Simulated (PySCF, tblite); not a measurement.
# C4H8FNSi2: geometry, infrared bands and NMR shifts

Wanted: the infrared bands and NMR shifts of C4H8FNSi2 (`C#C[C@@H]1[SiH2]N[SiH2][C@@H]1F`), by calculation.

The runs use tblite 0.8.0 and PySCF 2.14.0, with density-fitted response routines of our own; the level of theory stands in each step. All values are computed, except where a source is named. Atoms count from 0, in the outputs and in this text.

## 1. The starting structure

16 atoms, charge 0, multiplicity 1; geometry from: force field or distance geometry start.

Bonds of the start (Å): C0–C1 1.21, C1–C2 1.46, C2–Si3 1.93, Si3–N4 1.73, N4–Si5 1.72, Si5–C6 1.90, C6–F7 1.37, C6–C2 1.54, C0–H8 1.06, C2–H9 1.09, Si3–H10 1.47, Si3–H11 1.48, N4–H12 1.02, Si5–H13 1.47, Si5–H14 1.47, C6–H15 1.10.

## 2. Relaxing the molecule with GFN2-xTB

Job settings and geometry (Å):

```
{"job": {"kind": "relax", "xc": "GFN2-xTB", "basis": "xTB"}, "charge": 0, "multiplicity": 1}
C      3.091200     0.703800     0.999200
C      2.086600     0.338600     0.423200
C      0.893500    -0.139900    -0.262100
Si    -0.350600     1.241200    -0.780800
N     -1.891300     0.476500    -0.950400
Si    -1.699000    -1.055200    -0.194800
C      0.030600    -1.089900     0.580400
F     -0.071800    -0.617700     1.866000
H      3.964100     1.033000     1.510900
H      1.177300    -0.644100    -1.189400
H      0.010000     1.864600    -2.061400
H     -0.536100     2.245700     0.291100
H     -2.574200     1.021100    -0.419200
H     -2.788800    -1.205100     0.785700
H     -1.805000    -2.066200    -1.258100
H      0.455700    -2.097400     0.648300
```

Launch:

```bash
> OMP_NUM_THREADS=1 python probes_run.py task.json out
```

The driver reads the jobs from task.json and runs them one after another.

**Question.** This job is followed by: GFN2-xTB harmonic vibrations, gas phase; GIAO PBE0/pcSseg-1 NMR shielding, non-relativistic, gas phase. What will the session give for the following? strongest single infrared mode (GFN2-xTB); zero-point energy (GFN2-xTB); ¹³C shifts against TMS (PBE0/pcSseg-1); ¹H shifts against TMS (PBE0/pcSseg-1); ²⁹Si shifts against TMS (PBE0/pcSseg-1); ¹⁵N shifts against NH3 (PBE0/pcSseg-1); ¹⁹F shifts against CFCl3 (PBE0/pcSseg-1).

The runs gave:

| quantity | value |
| --- | --- |
| strongest single infrared mode (GFN2-xTB) | 2257 cm⁻¹, 503 km/mol |
| zero-point energy (GFN2-xTB) | 65.1 kcal/mol |
| ¹³C shifts against TMS (PBE0/pcSseg-1) | 92.7, 85.4, 76.9, 24.1 ppm |
| ¹H shifts against TMS (PBE0/pcSseg-1) | 5.33, 5.09, 5.08, 5.07, 5.00, 2.19, 1.55, -0.51 ppm |
| ²⁹Si shifts against TMS (PBE0/pcSseg-1) | -19.6, -20.8 ppm |
| ¹⁵N shifts against NH3 (PBE0/pcSseg-1) | 6.4 ppm |
| ¹⁹F shifts against CFCl3 (PBE0/pcSseg-1) | -245.9 ppm |

Over 78 steps the energy fell by 0.569 eV; of the close pairs, Si5–C6 changed most, 1.896 to 1.917 Å. All 42 modes are real, so the xTB geometry is a minimum. The strongest single mode, at 2257 cm⁻¹, moves mainly H10. Unscaled tight-binding wavenumbers are off by several per cent, some by more. Its intensities can rank the bands wrongly. C6 (sp3 CH bonded to F and Si) lies farthest downfield among carbon, at 92.7 ppm; pulled downfield by the heteroatom. H15 (hydrogen on an sp3 CH bonded to F and Si) lies farthest downfield among hydrogen, at 5.33 ppm; its carbon carries F, which withdraws density. At PBE0/pcSseg-1: The largest span, 294 ppm, is at C1, where the paramagnetic term is -153 ppm.

Wall time with 16 atoms in the input: PBE0/pcSseg-1 NMR shielding in PySCF, 47 s, on one thread of Intel Xeon at 2.7 GHz. Time covers all that its run computed. The hosts were shared with other jobs, which can slow a run.
